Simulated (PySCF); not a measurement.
# RbB⁺ at other levels of theory, part 2 of 2

PySCF 2.14.0; each run moves one setting of the base script, with the edits that it forces. The steps go on from the part before.

## (4) Pbe

Variant 2 changes functional: b3lyp5 → pbe.

Input file input.py:

```python
from pyscf import gto, dft
from pyscf.geomopt.geometric_solver import optimize

mol = gto.M(
    atom='Rb 0 0 0; B 0 0 3.421',
    basis='3-21g',
    charge=1,
    spin=1,
    verbose=3,
)
mf = dft.UKS(mol, xc='pbe')
mf.kernel()
g = mf.nuc_grad_method()
g.grid_response = True
mol_eq = optimize(g.as_scanner(), maxsteps=30)
print('optimised geometry (angstrom)')
print(mol_eq.tostring('raw'))
print('orbital energies (hartree):', [e[max(0, n-3):n+3].round(4) for e, n in zip(mf.mo_energy, mol.nelec)])
```

Run with:

```console
> OMP_NUM_THREADS=1 python input.py
```

The log of the run:

```text
converged SCF energy = -2950.36432047053  <S^2> = 0.75014276  2S+1 = 2.0001428
input.py

Current date and time:

#|     Arguments passed to driver run_optimizer():      |#
logIni                    <dir>
maxiter                   30
----------------------------------------------------------
Custom engine selected.
Bonds will be generated from interatomic distances less than 1.20 times sum of covalent radii
6 internal coordinates being used (instead of 6 Cartesians)
Internal coordinate system (atoms numbered from 1):
Distance 1-2
Translation-X 1-2
Translation-Y 1-2
Translation-Z 1-2
Rotation-A 1-2
Rotation-B 1-2
Rotation-C 1-2
> ===== Optimization Info: ====
> Job type: Energy minimization
> Maximum number of optimization cycles: 30
> Initial / maximum trust radius (Angstrom): 0.100 / 0.300
> Convergence Criteria:
> Will converge when all 5 criteria are reached:
>  |Delta-E| < 1.00e-06
>  RMS-Grad  < 3.00e-04
>  Max-Grad  < 4.50e-04
>  RMS-Disp  < 1.20e-03
>  Max-Disp  < 1.80e-03
> === End Optimization Info ===

Geometry optimization cycle 1
Cartesian coordinates (Angstrom)
 Atom        New coordinates             dX        dY        dZ
  Rb   0.000000   0.000000   0.000000    0.000000  0.000000  0.000000
   B   0.000000   0.000000   3.421000    0.000000  0.000000 -0.000000

WARN: Mole.unit (angstrom) is changed to Bohr

converged SCF energy = -2950.36432047053  <S^2> = 0.75014277  2S+1 = 2.0001428
--------------- UKS_Scanner gradients ---------------
         x                y                z
0 Rb     0.0000000000     0.0000000000     0.0031673303
1 B    -0.0000000000    -0.0000000000    -0.0031673303
----------------------------------------------
cycle 1: E = -2950.36432047  dE = -2950.36  norm(grad) = 0.00447928
Step    0 : Gradient = 3.167e-03/3.167e-03 (rms/max) Energy = -2950.3643204705
Hessian Eigenvalues: 1.43596e-02 5.00000e-02 5.00000e-02 ... 5.00000e-02 5.00000e-02 5.00000e-02

Geometry optimization cycle 2
Cartesian coordinates (Angstrom)
 Atom        New coordinates             dX        dY        dZ
  Rb  -0.000000  -0.000000  -0.058361   -0.000000 -0.000000 -0.058361
   B   0.000000   0.000000   3.479361    0.000000  0.000000  0.058361
converged SCF energy = -2950.36482070434  <S^2> = 0.75014716  2S+1 = 2.0001472
--------------- UKS_Scanner gradients ---------------
         x                y                z
0 Rb    -0.0000000000     0.0000000000     0.0014574821
1 B     0.0000000000    -0.0000000000    -0.0014574821
----------------------------------------------
cycle 2: E = -2950.3648207  dE = -0.000500234  norm(grad) = 0.00206119
Step    1 : Displace = 5.836e-02/5.836e-02 (rms/max) Trust = 1.000e-01 (=) Grad = 1.457e-03/1.457e-03 (rms/max) E (change) = -2950.3648207043 (-5.002e-04) Quality = 1.432
Hessian Eigenvalues: 7.75187e-03 5.00000e-02 5.00000e-02 ... 5.00000e-02 5.00000e-02 5.00000e-02

Geometry optimization cycle 3
Cartesian coordinates (Angstrom)
 Atom        New coordinates             dX        dY        dZ
  Rb   0.000000  -0.000000  -0.108108    0.000000 -0.000000 -0.049747
   B  -0.000000   0.000000   3.529108   -0.000000  0.000000  0.049747
converged SCF energy = -2950.36498901884  <S^2> = 0.75015029  2S+1 = 2.0001503
--------------- UKS_Scanner gradients ---------------
         x                y                z
0 Rb    -0.0000000000    -0.0000000000     0.0003835459
1 B     0.0000000000     0.0000000000    -0.0003835459
----------------------------------------------
cycle 3: E = -2950.36498902  dE = -0.000168314  norm(grad) = 0.000542416
Step    2 : Displace = 4.975e-02/4.975e-02 (rms/max) Trust = 1.414e-01 (+) Grad = 3.835e-04/3.835e-04 (rms/max) E (change) = -2950.3649890188 (-1.683e-04) Quality = 1.228
Hessian Eigenvalues: 5.71192e-03 5.00000e-02 5.00000e-02 ... 5.00000e-02 5.00000e-02 5.00000e-02

Geometry optimization cycle 4
Cartesian coordinates (Angstrom)
 Atom        New coordinates             dX        dY        dZ
  Rb   0.000000  -0.000000  -0.125875    0.000000 -0.000000 -0.017767
   B  -0.000000   0.000000   3.546875   -0.000000  0.000000  0.017767
converged SCF energy = -2950.36500392285  <S^2> = 0.7501512  2S+1 = 2.0001512
--------------- UKS_Scanner gradients ---------------
         x                y                z
0 Rb    -0.0000000000     0.0000000000     0.0000654647
1 B     0.0000000000    -0.0000000000    -0.0000654647
----------------------------------------------
cycle 4: E = -2950.36500392  dE = -1.4904e-05  norm(grad) = 9.2581e-05
Step    3 : Displace = 1.777e-02/1.777e-02 (rms/max) Trust = 2.000e-01 (+) Grad = 6.546e-05/6.546e-05 (rms/max) E (change) = -2950.3650039228 (-1.490e-05) Quality = 1.157
Hessian Eigenvalues: 4.73699e-03 5.00000e-02 5.00000e-02 ... 5.00000e-02 5.00000e-02 5.00000e-02

Geometry optimization cycle 5
Cartesian coordinates (Angstrom)
 Atom        New coordinates             dX        dY        dZ
  Rb   0.000000  -0.000000  -0.129531    0.000000 -0.000000 -0.003657
   B  -0.000000   0.000000   3.550531   -0.000000  0.000000  0.003657
converged SCF energy = -2950.36500440029  <S^2> = 0.75015136  2S+1 = 2.0001514
--------------- UKS_Scanner gradients ---------------
         x                y                z
0 Rb    -0.0000000000    -0.0000000000     0.0000038040
1 B     0.0000000000     0.0000000000    -0.0000038040
----------------------------------------------
cycle 5: E = -2950.3650044  dE = -4.77447e-07  norm(grad) = 5.37968e-06
Step    4 : Displace = 3.657e-03/3.657e-03 (rms/max) Trust = 2.828e-01 (+) Grad = 3.804e-06/3.804e-06 (rms/max) E (change) = -2950.3650044003 (-4.774e-07) Quality = 1.055
Hessian Eigenvalues: 4.46173e-03 5.00000e-02 5.00000e-02 ... 5.00000e-02 5.00000e-02 5.00000e-02

Geometry optimization cycle 6
Cartesian coordinates (Angstrom)
 Atom        New coordinates             dX        dY        dZ
  Rb   0.000000  -0.000000  -0.129757    0.000000  0.000000 -0.000226
   B  -0.000000   0.000000   3.550757   -0.000000 -0.000000  0.000226
converged SCF energy = -2950.36500440195  <S^2> = 0.75015136  2S+1 = 2.0001514
--------------- UKS_Scanner gradients ---------------
         x                y                z
0 Rb     0.0000000000    -0.0000000000     0.0000000777
1 B    -0.0000000000     0.0000000000    -0.0000000777
----------------------------------------------
cycle 6: E = -2950.3650044  dE = -1.65937e-09  norm(grad) = 1.09839e-07
Step    5 : Displace = 2.256e-04/2.256e-04 (rms/max) Trust = 3.000e-01 (+) Grad = 7.767e-08/7.767e-08 (rms/max) E (change) = -2950.3650044020 (-1.659e-09) Quality = 1.023
Hessian Eigenvalues: 4.46173e-03 5.00000e-02 5.00000e-02 ... 5.00000e-02 5.00000e-02 5.00000e-02
Converged! =D

    #| If this code has benefited your research, please support us by citing: |#
    #| Wang, L.-P.; Song, C.C. (2016) "Geometry optimization made simple with |#
    #| translation and rotation coordinates", J. Chem, Phys. 144, 214108.     |#
    #|                                     |#
optimised geometry (angstrom)
Rb          0.00000000       -0.00000000       -0.12975689
B          -0.00000000        0.00000000        3.55075689
orbital energies (hartree): [array([-0.7741, -0.5135, -0.3132, -0.2869, -0.2869, -0.1962]), array([-0.7753, -0.7734, -0.4785, -0.2712, -0.2712, -0.2437])]
```

Run time: 16 s. Hardware: 1 thread of Arm Neoverse N1, shared host.

Result: at the starting geometry E(SCF) = -2950.364320 Eh, ⟨S²⟩ = 0.750, optimised bond 3.681 Å in 6 steps (a long, weak bond or none); the optimisation lowers the energy by 0.019 eV.

Step by step:

| step | energy from step 1 (hartree) |
| --- | --- |
| 1 | 0.000000 |
| 2 | -0.000500 |
| 3 | -0.000669 |
| 4 | -0.000683 |
| 5 | -0.000684 |
| 6 | -0.000684 |

The bond:

| bond | before (Å) | after (Å) | change (Å) |
| --- | --- | --- | --- |
| Rb1–B2 | 3.421 | 3.681 | +0.260 |

## (5) B3lyp

Variant 3 changes functional: b3lyp5 → b3lyp.

Input file input.py:

```python
from pyscf import gto, dft
from pyscf.geomopt.geometric_solver import optimize

mol = gto.M(
    atom='Rb 0 0 0; B 0 0 3.421',
    basis='3-21g',
    charge=1,
    spin=1,
    verbose=3,
)
mf = dft.UKS(mol, xc='b3lyp')
mf.kernel()
g = mf.nuc_grad_method()
g.grid_response = True
mol_eq = optimize(g.as_scanner(), maxsteps=30)
print('optimised geometry (angstrom)')
print(mol_eq.tostring('raw'))
print('orbital energies (hartree):', [e[max(0, n-3):n+3].round(4) for e, n in zip(mf.mo_energy, mol.nelec)])
```

Run with:

```console
> OMP_NUM_THREADS=1 python input.py
```

The log of the run:

```text
converged SCF energy = -2950.87059487818  <S^2> = 0.75030066  2S+1 = 2.0003006
input.py

Current date and time:

#|     Arguments passed to driver run_optimizer():      |#
logIni                    <dir>
maxiter                   30
----------------------------------------------------------
Custom engine selected.
Bonds will be generated from interatomic distances less than 1.20 times sum of covalent radii
6 internal coordinates being used (instead of 6 Cartesians)
Internal coordinate system (atoms numbered from 1):
Distance 1-2
Translation-X 1-2
Translation-Y 1-2
Translation-Z 1-2
Rotation-A 1-2
Rotation-B 1-2
Rotation-C 1-2
> ===== Optimization Info: ====
> Job type: Energy minimization
> Maximum number of optimization cycles: 30
> Initial / maximum trust radius (Angstrom): 0.100 / 0.300
> Convergence Criteria:
> Will converge when all 5 criteria are reached:
>  |Delta-E| < 1.00e-06
>  RMS-Grad  < 3.00e-04
>  Max-Grad  < 4.50e-04
>  RMS-Disp  < 1.20e-03
>  Max-Disp  < 1.80e-03
> === End Optimization Info ===

Geometry optimization cycle 1
Cartesian coordinates (Angstrom)
 Atom        New coordinates             dX        dY        dZ
  Rb   0.000000   0.000000   0.000000    0.000000  0.000000  0.000000
   B   0.000000   0.000000   3.421000    0.000000  0.000000 -0.000000

WARN: Mole.unit (angstrom) is changed to Bohr

converged SCF energy = -2950.87059487819  <S^2> = 0.75030066  2S+1 = 2.0003006
--------------- UKS_Scanner gradients ---------------
         x                y                z
0 Rb    -0.0000000000    -0.0000000000     0.0033718021
1 B     0.0000000000     0.0000000000    -0.0033718021
----------------------------------------------
cycle 1: E = -2950.87059488  dE = -2950.87  norm(grad) = 0.00476845
Step    0 : Gradient = 3.372e-03/3.372e-03 (rms/max) Energy = -2950.8705948782
Hessian Eigenvalues: 1.43596e-02 5.00000e-02 5.00000e-02 ... 5.00000e-02 5.00000e-02 5.00000e-02

Geometry optimization cycle 2
Cartesian coordinates (Angstrom)
 Atom        New coordinates             dX        dY        dZ
  Rb   0.000000   0.000000  -0.062129    0.000000  0.000000 -0.062129
   B  -0.000000  -0.000000   3.483129   -0.000000 -0.000000  0.062129
converged SCF energy = -2950.87115382133  <S^2> = 0.75030082  2S+1 = 2.0003008
--------------- UKS_Scanner gradients ---------------
         x                y                z
0 Rb     0.0000000000    -0.0000000000     0.0014965250
1 B    -0.0000000000     0.0000000000    -0.0014965250
----------------------------------------------
cycle 2: E = -2950.87115382  dE = -0.000558943  norm(grad) = 0.00211641
Step    1 : Displace = 6.213e-02/6.213e-02 (rms/max) Trust = 1.000e-01 (=) Grad = 1.497e-03/1.497e-03 (rms/max) E (change) = -2950.8711538213 (-5.589e-04) Quality = 1.412
Hessian Eigenvalues: 7.98630e-03 5.00000e-02 5.00000e-02 ... 5.00000e-02 5.00000e-02 5.00000e-02

Geometry optimization cycle 3
Cartesian coordinates (Angstrom)
 Atom        New coordinates             dX        dY        dZ
  Rb  -0.000000   0.000000  -0.111709   -0.000000  0.000000 -0.049580
   B   0.000000  -0.000000   3.532709    0.000000 -0.000000  0.049580
converged SCF energy = -2950.87132773237  <S^2> = 0.75030187  2S+1 = 2.0003018
--------------- UKS_Scanner gradients ---------------
         x                y                z
0 Rb     0.0000000000    -0.0000000000     0.0004121050
1 B    -0.0000000000     0.0000000000    -0.0004121050
----------------------------------------------
cycle 3: E = -2950.87132773  dE = -0.000173911  norm(grad) = 0.000582804
Step    2 : Displace = 4.958e-02/4.958e-02 (rms/max) Trust = 1.414e-01 (+) Grad = 4.121e-04/4.121e-04 (rms/max) E (change) = -2950.8713277324 (-1.739e-04) Quality = 1.240
Hessian Eigenvalues: 5.78708e-03 5.00000e-02 5.00000e-02 ... 5.00000e-02 5.00000e-02 5.00000e-02

Geometry optimization cycle 4
Cartesian coordinates (Angstrom)
 Atom        New coordinates             dX        dY        dZ
  Rb  -0.000000   0.000000  -0.130551   -0.000000  0.000000 -0.018842
   B   0.000000  -0.000000   3.551551    0.000000 -0.000000  0.018842
converged SCF energy = -2950.87134481299  <S^2> = 0.75030231  2S+1 = 2.0003023
--------------- UKS_Scanner gradients ---------------
         x                y                z
0 Rb    -0.0000000000     0.0000000000     0.0000734839
1 B     0.0000000000    -0.0000000000    -0.0000734839
----------------------------------------------
cycle 4: E = -2950.87134481  dE = -1.70806e-05  norm(grad) = 0.000103922
Step    3 : Displace = 1.884e-02/1.884e-02 (rms/max) Trust = 2.000e-01 (+) Grad = 7.348e-05/7.348e-05 (rms/max) E (change) = -2950.8713448130 (-1.708e-05) Quality = 1.164
Hessian Eigenvalues: 4.75516e-03 5.00000e-02 5.00000e-02 ... 5.00000e-02 5.00000e-02 5.00000e-02

Geometry optimization cycle 5
Cartesian coordinates (Angstrom)
 Atom        New coordinates             dX        dY        dZ
  Rb  -0.000000   0.000000  -0.134639    0.000000 -0.000000 -0.004089
   B   0.000000  -0.000000   3.555639   -0.000000  0.000000  0.004089
converged SCF energy = -2950.87134541445  <S^2> = 0.75030242  2S+1 = 2.0003024
--------------- UKS_Scanner gradients ---------------
         x                y                z
0 Rb    -0.0000000000    -0.0000000000     0.0000045784
1 B     0.0000000000     0.0000000000    -0.0000045784
----------------------------------------------
cycle 5: E = -2950.87134541  dE = -6.01461e-07  norm(grad) = 6.47484e-06
Step    4 : Displace = 4.089e-03/4.089e-03 (rms/max) Trust = 2.828e-01 (+) Grad = 4.578e-06/4.578e-06 (rms/max) E (change) = -2950.8713454144 (-6.015e-07) Quality = 1.059
Hessian Eigenvalues: 4.45889e-03 5.00000e-02 5.00000e-02 ... 5.00000e-02 5.00000e-02 5.00000e-02

Geometry optimization cycle 6
Cartesian coordinates (Angstrom)
 Atom        New coordinates             dX        dY        dZ
  Rb  -0.000000   0.000000  -0.134911    0.000000  0.000000 -0.000272
   B   0.000000  -0.000000   3.555911   -0.000000 -0.000000  0.000272
converged SCF energy = -2950.87134541687  <S^2> = 0.75030241  2S+1 = 2.0003024
--------------- UKS_Scanner gradients ---------------
         x                y                z
0 Rb     0.0000000000    -0.0000000000     0.0000000897
1 B    -0.0000000000     0.0000000000    -0.0000000897
----------------------------------------------
cycle 6: E = -2950.87134542  dE = -2.41835e-09  norm(grad) = 1.26849e-07
Step    5 : Displace = 2.717e-04/2.717e-04 (rms/max) Trust = 3.000e-01 (+) Grad = 8.970e-08/8.970e-08 (rms/max) E (change) = -2950.8713454169 (-2.418e-09) Quality = 1.029
Hessian Eigenvalues: 4.45889e-03 5.00000e-02 5.00000e-02 ... 5.00000e-02 5.00000e-02 5.00000e-02
Converged! =D

    #| If this code has benefited your research, please support us by citing: |#
    #| Wang, L.-P.; Song, C.C. (2016) "Geometry optimization made simple with |#
    #| translation and rotation coordinates", J. Chem, Phys. 144, 214108.     |#
    #|                                     |#
optimised geometry (angstrom)
Rb         -0.00000000        0.00000000       -0.13491101
B           0.00000000       -0.00000000        3.55591101
orbital energies (hartree): [array([-0.8243, -0.5524, -0.3479, -0.2491, -0.2491, -0.186 ]), array([-0.8255, -0.8237, -0.511 , -0.2358, -0.2358, -0.2211])]
```

Run time: 17 s. Hardware: 1 thread of Arm Neoverse N1, shared host.

Result: at the starting geometry E(SCF) = -2950.870595 Eh, ⟨S²⟩ = 0.750, optimised bond 3.691 Å in 6 steps (a long, weak bond or none); the optimisation lowers the energy by 0.020 eV.

Along the way:

| step | energy from step 1 (hartree) |
| --- | --- |
| 1 | 0.000000 |
| 2 | -0.000559 |
| 3 | -0.000733 |
| 4 | -0.000750 |
| 5 | -0.000751 |
| 6 | -0.000751 |

The bond:

| bond | before (Å) | after (Å) | change (Å) |
| --- | --- | --- | --- |
| Rb1–B2 | 3.421 | 3.691 | +0.270 |

## (6) Stability test

Variant 4 changes step after the SCF: optimize → stability.

Input file input.py:

```python
from pyscf import gto, dft

mol = gto.M(
    atom='Rb 0 0 0; B 0 0 3.421',
    basis='3-21g',
    charge=1,
    spin=1,
    verbose=3,
)
mf = dft.UKS(mol, xc='b3lyp5')
mf.kernel()
mf.stability(internal=True, external=True)
mf.dip_moment()
print('orbital energies (hartree):', [e[max(0, n-3):n+3].round(4) for e, n in zip(mf.mo_energy, mol.nelec)])
```

Run with:

```console
> OMP_NUM_THREADS=1 python input.py
```

The log of the run:

```text
WARN: HOMO -0.119046146334519 >= LUMO -0.119046146334522

converged SCF energy = -2950.70840854352  <S^2> = 0.75030792  2S+1 = 2.0003079
<class 'pyscf.dft.uks.UKS'> wavefunction is stable in the internal stability analysis
<class 'pyscf.dft.uks.UKS'> wavefunction is stable in the real -> complex stability analysis
<class 'pyscf.dft.uks.UKS'> wavefunction has an UHF/UKS -> GHF/GKS instability

WARN: System has nonzero charge 1; the dipole moment is origin-dependent.
Location of origin: [0. 0. 0.]

Dipole moment(X, Y, Z, Debye): -0.00000, -0.00000,  1.14222
orbital energies (hartree): [array([-0.8207, -0.5493, -0.3449, -0.246 , -0.246 , -0.1837]), array([-0.8219, -0.8201, -0.5076, -0.2326, -0.2326, -0.218 ])]
```

Run time: 9.6 s. Hardware: 1 thread of Arm Neoverse N1, shared host.

Outcome: E(SCF) = -2950.708409 Eh (no change), ⟨S²⟩ = 0.750, internal stable; real -> complex stable; UHF/UKS -> GHF/GKS unstable.

The bond length is a typed value, not an optimised one. The dipole of an ion depends on the origin.

## (7) Comparison

The summary covers parts 1 to 2.

| run | E(SCF) (hartree) | from base (eV) | gap, α spin (eV) | after the SCF |
| --- | --- | --- | --- | --- |
| base | -2950.708409 | 0 | 2.69 | bond 3.694 Å, -0.021 eV |
| wb97 | -2951.006846 | not comparable | 8.42 | bond 3.561 Å, -0.007 eV |
| pbe | -2950.364320 | not comparable | 0.72 | bond 3.681 Å, -0.019 eV |
| b3lyp | -2950.870595 | not comparable | 2.69 | bond 3.691 Å, -0.020 eV |
| stability test | -2950.708409 | 0.0000 | 2.69 | unstable: UHF/UKS -> GHF/GKS |

SCF columns refer to the geometry typed in the script.

Wall time on 1 thread of Arm Neoverse N1, shared host, start-up included: base 18 s; wb97 20 s; pbe 16 s; b3lyp 17 s; stability test 9.6 s.

**Reading.** The α-spin gap between the frontier levels is 0.7 eV with pbe (0 % exact exchange) and 2.7 eV with b3lyp5 (20 %): exact exchange opens it. A lower total energy from another functional means nothing by itself.
